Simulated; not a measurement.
# CaBr2: the cost of one run

Method: DFT PBE, scalar-relativistic, plane waves, PAW.

3 further runs of the same task are left out: 1 that didn't finish, 2 set aside as unsound or not needed.

### 1 The system as given

It takes space group Pnnm (No. 58, orthorhombic). The conventional cell has a = 6.710 Å, b = 6.969 Å, c = 4.387 Å, α = 90.00°, β = 90.00°, γ = 90.00°. Around Ca (site symmetry 2/m) lie 6 Br at 2.92 to 2.95 Å. Br (site symmetry m) has 3 Ca at 2.92 to 2.95 Å as nearest neighbours.

Structure file:

```cif
data_structure
_symmetry_space_group_name_H-M 'P 1'
_symmetry_Int_Tables_number 1
_cell_length_a 6.7095
_cell_length_b 6.9692
_cell_length_c 4.3871
_cell_angle_alpha 90.000
_cell_angle_beta 90.000
_cell_angle_gamma 90.000
_cell_volume 205.14
loop_
_atom_site_label
_atom_site_type_symbol
_atom_site_fract_x
_atom_site_fract_y
_atom_site_fract_z
_atom_site_occupancy
Ca1 Ca 0.00000 0.00000 0.00000 1
Ca2 Ca 0.50000 0.50000 0.50000 1
Br1 Br 0.27560 0.32894 0.00000 1
Br2 Br 0.72440 0.67106 0.00000 1
Br3 Br 0.77560 0.17106 0.50000 1
Br4 Br 0.22440 0.82894 0.50000 1
```

It is the result of an earlier relaxation at this level (volume 34.19 Å³/atom; gap on the mesh: 4.55 eV).

The bulk reference comes from a run made before at the same settings: -2463.1236 eV/atom.

### 2 The (010) slab

Miller indices refer to the conventional cell of the relaxed bulk, Pnnm (No. 58): a = 6.710 Å, b = 6.969 Å, c = 4.387 Å, α = 90.00°, β = 90.00°, γ = 90.00°.

The slab is a (010) slab, 12.8 Å thick as cut, with 15 Å of vacuum; its outer planes are Br (top) and Br (bottom).

The slab as cut. Its planes from the bottom up:

| plane | atoms per cell | height over the lowest (Å) |
| --- | --- | --- |
| 1 | Br | 0.00 |
| 2 | Ca | 1.19 |
| 3 | Br | 2.38 |
| 4 | Br | 3.48 |
| 5 | Ca | 4.68 |
| 6 | Br | 5.87 |
| 7 | Br | 6.97 |
| 8 | Ca | 8.16 |
| 9 | Br | 9.35 |
| 10 | Br | 10.45 |
| 11 | Ca | 11.65 |
| 12 | Br | 12.84 |

### 3 The slab as cut, atoms at the bulk's places

The cell repeats along c, and a dipole correction in the vacuum removes the field between the copies.

input.yaml reads:

```yaml
crystal:
  lattice:
    - [4.3871435712, 0.0, 0.0]
    - [0.0, 6.7095073459, 0.0]
    - [0.0, 0.0, 27.8381941071]
  atoms:
    - { symbol: Br, position: [0.0, 0.724399811, 0.2694140278] }
    - { symbol: Ca, position: [0.5, 0.5, 0.3122395117] }
    - { symbol: Br, position: [0.0, 0.275600189, 0.3550649956] }
    - { symbol: Br, position: [0.5, 0.775600189, 0.3945876866] }
    - { symbol: Ca, position: [0.0, 0.0, 0.4374131706] }
    - { symbol: Br, position: [0.5, 0.224399811, 0.4802386545] }
    - { symbol: Br, position: [0.0, 0.724399811, 0.5197613455] }
    - { symbol: Ca, position: [0.5, 0.5, 0.5625868294] }
    - { symbol: Br, position: [0.0, 0.275600189, 0.6054123134] }
    - { symbol: Br, position: [0.5, 0.775600189, 0.6449350044] }
    - { symbol: Ca, position: [0.0, 0.0, 0.6877604883] }
    - { symbol: Br, position: [0.5, 0.224399811, 0.7305859722] }
basis:
  ecutwfc: 420
kpoints:
  mp_grid: { grid: [6, 4, 1] }
hamiltonian:
  xc: pbe
scf:
  occupations: { method: gaussian, width: 0.05 }
output:
  forces: true
  stress: true
  eigenvalues: true
  write_density: true
  write_potential: true
  elf: true
  volumetric_format: npy
efield:
  axis: 3
  dipole_correction: true
  ramp_width: 0.04
```

On the command line:

```
$ dft run input.yaml --threads 1 --pin off --max-ram 2560MiB --backend cpu --events-out ev --progress --plain --runs-dir out
```

What time and memory should one allow on 1 thread of Intel Xeon Platinum 8488C (Sapphire Rapids), shared host?

About 44 s, with a peak of 0.95 GiB.
